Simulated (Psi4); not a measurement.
**One shape, several levels: CBrCl3 (bromotrichloromethane)**

We compute a comparison of 3 runs (BHLYP/def2-SVP, M06-2X/def2-SVP, wB97X/def2-SVP) of CBrCl3 (bromotrichloromethane). 

The results are computed with Psi4 1.11.

3 further runs of the same task are left out: 1 that didn't finish, 2 set aside as unsound or not needed. Runs told in other sessions of the task aren't counted.

### 1 The molecule

The species is CBrCl3 (5 atoms), meant as a singlet with charge 0. As SMILES, `ClC(Cl)(Cl)Br`. The C2–Cl3 distance was set to 2.287 Å, away from the relaxed value.

Bond lengths: Cl1–C2 1.759 Å, C2–Cl4 1.759 Å, C2–Br5 1.945 Å. Angles: Cl1–C2–Cl4 109.7°, Cl1–C2–Br5 109.3°, Cl4–C2–Br5 109.3°. A long bond or contact: C2–Cl3 2.287 Å.

### 2 Energy and gradient at BHLYP/def2-SVP (run 1)

Input file job.dat:

```
memory 2.2 GB

molecule {
  0 1
  Cl
  C 1 R2
  Cl 2 R3 1 A3
  Cl 2 R4 1 A4 3 D4
  Br 2 R5 1 A5 4 D5

  R2 = 1.759026
  R3 = 2.2867
  A3 = 109.68606
  R4 = 1.759031
  A4 = 109.68574
  D4 = -120.52936
  R5 = 1.944654
  A5 = 109.25666
  D5 = -119.73508
  symmetry c1
  no_reorient
  no_com
}

set {
  reference rks
  puream true
  e_convergence 1e-09
  d_convergence 1e-08
  scf_type pk
  dft_radial_points 99
  dft_spherical_points 590
}

e = gradient('bhhlyp/def2-SVP')
```

Launch:

```console
$ psi4 -n 1 job.dat job.out
```

job.out:

```text
[...]
  Running in c1 symmetry.
[...]
  Nuclear repulsion =  586.862851547470882
[...]
  Multiplicity = 1
[...]
  Nalpha       = 46
  Nbeta        = 46
[...]
    Number of basis functions: 100
[...]
   @RKS iter   1: -3991.61443543718269   -1.48228e+00   1.29839e-02 ADIIS/DIIS
[...]
   @RKS iter  12: -3991.96064121254494   -1.50067e-11   8.02889e-09 DIIS
[...]
    Orbital Energies [Eh]
    ---------------------
    Doubly Occupied:
       1A   -485.584083     2A   -102.822123     3A   -102.822084
       4A   -102.767082     5A    -63.534172     6A    -57.191654
       7A    -57.188147     8A    -57.188006     9A    -10.842463
      10A     -9.936651    11A     -9.936626    12A     -9.876465
      13A     -9.175637    14A     -7.594932    15A     -7.594916
      16A     -7.586372    17A     -7.586366    18A     -7.585943
      19A     -7.585931    20A     -7.535185    21A     -7.526330
      22A     -7.526325    23A     -6.928528    24A     -6.914742
      25A     -6.914275    26A     -2.902431    27A     -2.898069
      28A     -2.897647    29A     -2.885485    30A     -2.885478
      31A     -1.074739    32A     -0.978066    33A     -0.922545
      34A     -0.888955    35A     -0.709481    36A     -0.563446
[...]
  @RKS Final Energy: -3991.96064121254494
   => Energetics <=
    Nuclear Repulsion Energy =            586.8628515474708820
    One-Electron Energy =               -6708.7435326622235152
    Two-Electron Energy =                2222.6476100152840445
    DFT Exchange-Correlation Energy =     -92.7275701130764247
    Empirical Dispersion Energy =           0.0000000000000000
    VV10 Nonlocal Energy =                  0.0000000000000000
    Total Energy =                      -3991.9606412125449424
[...]
 Multipole Moments:
 ------------------------------------------------------------------------------------
     Multipole            Electronic (a.u.)      Nuclear  (a.u.)        Total (a.u.)
 ------------------------------------------------------------------------------------
 L = 1.  Multiply by 2.5417464519 to convert [e a0] to [Debye]
 Dipole X            :          7.8499776           -7.7954756            0.0545020
 Dipole Y            :          5.7692599           -4.9893062            0.7799537
 Dipole Z            :          2.6983262           -2.9443215           -0.2459953
 Magnitude           :                                                    0.8196413
[...]
  -Total Gradient:
     Atom            X                  Y                   Z
    ------   -----------------  -----------------  -----------------
       1        0.000300567746     0.012714279891    -0.015822839312
       2       -0.000594069665     0.013037013387    -0.005028457682
       3        0.000179478380    -0.060436808083     0.021732133977
       4       -0.008989781640     0.018194567926    -0.000505986326
       5        0.009101726244     0.016492392187    -0.000376622019
[...]
```

Run time: 20 s. Hardware: 1 thread of AMD EPYC 7R43 (Zen 3), shared host; peak memory 0.93 GiB.

### 3 Energy and gradient at M06-2X/def2-SVP (run 2)

Input file input.in:

```
memory 2.2 GB

molecule system {
  0 1
  Cl     0.688194    -0.637214     1.775727
  C      0.476604    -0.173974     0.092037
  Cl    -1.695240     0.443310    -0.269970
  Cl     0.889464    -1.528454    -0.951573
  Br     1.645674     1.326576    -0.312073
  symmetry c1
  no_reorient
  no_com
}

set puream true
set e_convergence 1e-09
set d_convergence 1e-08
set scf_type pk
set dft_radial_points 99
set dft_spherical_points 590

e_tot, wfn = gradient('m06-2x/def2-SVP', return_wfn=True)
oeprop(wfn, 'DIPOLE', 'LOWDIN_CHARGES', 'MAYER_INDICES', title='M06-2X')
```

Launch:

```console
$ psi4 -i input.in -o input.out -n 1
```

input.out, shortened:

```text
[...]
  Running in c1 symmetry.
[...]
  Nuclear repulsion =  586.862808725791638
[...]
  Multiplicity = 1
[...]
  Nalpha       = 46
  Nbeta        = 46
[...]
    Number of basis functions: 100
[...]
   @RKS iter   1: -3991.64222775521193   -1.47742e+00   1.30796e-02 DIIS/ADIIS
[...]
   @RKS iter  13: -3991.99465183324764   -3.18323e-12   3.70612e-09 DIIS
[...]
  @RKS Final Energy: -3991.99465183324764
   => Energetics <=
    Nuclear Repulsion Energy =            586.8628087257916377
    One-Electron Energy =               -6709.0118589707317369
    Two-Electron Energy =                2215.8401571359972877
    DFT Exchange-Correlation Energy =     -85.6857587243051881
    Empirical Dispersion Energy =           0.0000000000000000
    VV10 Nonlocal Energy =                  0.0000000000000000
    Total Energy =                      -3991.9946518332476444
[...]
  -Total Gradient:
     Atom            X                  Y                   Z
    ------   -----------------  -----------------  -----------------
       1        0.013869731363    -0.005897755417     0.011384955658
       2        0.015291960098    -0.005450685109     0.002912846824
       3       -0.061540941953     0.017635192513    -0.010305065190
       4        0.014989796015    -0.010852571873    -0.003782163214
       5        0.017487111323     0.004729337840    -0.000256807240
[...]
 Multipole Moments:
 ------------------------------------------------------------------------------------
     Multipole            Electronic (a.u.)      Nuclear  (a.u.)        Total (a.u.)
 ------------------------------------------------------------------------------------
 L = 1.  Multiply by 2.5417464519 to convert [e a0] to [Debye]
 Dipole X            :       -109.7007110          110.4721043            0.7713932
 Dipole Y            :        -30.6114169           30.4363636           -0.1750533
 Dipole Z            :          1.9078819           -1.7937375            0.1141444
 Magnitude           :                                                    0.7991997
[...]
```

Wall time 35 s (1 thread of AMD EPYC 7R43 (Zen 3), shared host); peak memory 1.1 GiB.

### 4 Energy and forces at wB97X/def2-SVP (run 3)

Input file calc.py:

```python
import psi4

psi4.set_memory('2200 MB')
psi4.set_num_threads(1)
psi4.core.set_output_file('output.dat', False)

geom = psi4.geometry("""
0 1
Cl     0.688194    -0.637214     1.775727
C      0.476604    -0.173974     0.092037
Cl    -1.695240     0.443310    -0.269970
Cl     0.889464    -1.528454    -0.951573
Br     1.645674     1.326576    -0.312073
symmetry c1
no_reorient
no_com
""")

psi4.set_options({
    'reference': 'rks',
    'puream': True,
    'e_convergence': 1e-09,
    'd_convergence': 1e-08,
    'scf_type': 'pk',
    'dft_radial_points': 99,
    'dft_spherical_points': 590,
})

E = psi4.gradient("wb97x/def2-SVP", molecule=geom)
print('gradient / Eh bohr^-1')
print(E.np.round(6))
```

Launch:

```console
$ python calc.py
```

output.dat, shortened:

```text
[...]
  Running in c1 symmetry.
[...]
  Nuclear repulsion =  586.862808725791638
[...]
  Multiplicity = 1
[...]
  Nalpha       = 46
  Nbeta        = 46
[...]
    Number of basis functions: 100
[...]
   @RKS iter   1: -3991.60698409491670   -1.40401e+00   1.37571e-02 ADIIS/DIIS
[...]
   @RKS iter  13: -3992.01984529168112   -1.18234e-11   4.58627e-09 DIIS
[...]
  @RKS Final Energy: -3992.01984529168112
   => Energetics <=
    Nuclear Repulsion Energy =            586.8628087257916377
    One-Electron Energy =               -6708.3021427304720419
    Two-Electron Energy =                2270.3331891936463762
    DFT Exchange-Correlation Energy =    -140.9137004806466393
    Empirical Dispersion Energy =           0.0000000000000000
    VV10 Nonlocal Energy =                  0.0000000000000000
    Total Energy =                      -3992.0198452916811220
[...]
 Multipole Moments:
 ------------------------------------------------------------------------------------
     Multipole            Electronic (a.u.)      Nuclear  (a.u.)        Total (a.u.)
 ------------------------------------------------------------------------------------
 L = 1.  Multiply by 2.5417464519 to convert [e a0] to [Debye]
 Dipole X            :       -109.6689176          110.4721043            0.8031867
 Dipole Y            :        -30.5865251           30.4363636           -0.1501615
 Dipole Z            :          1.9020938           -1.7937375            0.1083563
 Magnitude           :                                                    0.8242563
[...]
  -Total Gradient:
     Atom            X                  Y                   Z
    ------   -----------------  -----------------  -----------------
       1        0.014179425330    -0.006583089357     0.013575607690
       2        0.014408837731    -0.005958530382     0.003013766271
       3       -0.063447830280     0.018135313716    -0.010609241587
       4        0.015557466381    -0.012680216169    -0.005086964313
       5        0.019326322974     0.007043524913    -0.000877348254
[...]
```

On the terminal:

```text
gradient / Eh bohr^-1
[[ 0.014179 -0.006583  0.013576]
 [ 0.014409 -0.005959  0.003014]
 [-0.063448  0.018135 -0.010609]
 [ 0.015557 -0.01268  -0.005087]
 [ 0.019326  0.007044 -0.000877]]
```

Run time: 31 s. Hardware: 1 thread of AMD EPYC 7R43 (Zen 3), shared host; peak memory 1 GiB.

### 5 The series

```csv
run,level,properties,energy (Eh),dipole moment (D),HOMO energy (eV),LUMO energy (eV),wall time
1,BHLYP/def2-SVP,–,-3991.960641,2.08,-9.74,-2.74,20 s
2,M06-2X/def2-SVP,"(dipole, lowdin, mayer)",-3991.994652,2.03,-9.86,-2.88,35 s
3,wB97X/def2-SVP,–,-3992.019845,2.10,-10.94,-1.70,31 s
```

### 6 What came out

```
                       quantity           value
            run 3: total energy  -3992.01985 Eh
           run 3: dipole moment          2.10 D
             run 3: HOMO energy       -10.94 eV
             run 3: LUMO energy        -1.70 eV
           run 3: HOMO–LUMO gap         9.25 eV
run 3: largest force on an atom      3.437 eV/Å
```

In words: The dipole moment (its size) runs from 2.03 D (M06-2X/def2-SVP) to 2.10 D (wB97X/def2-SVP). The HOMO–LUMO gap runs from 6.99 eV (M06-2X/def2-SVP) to 9.25 eV (wB97X/def2-SVP). Totals of different functionals can't be ranked against each other. All runs together took 86 s, the longest 35 s.
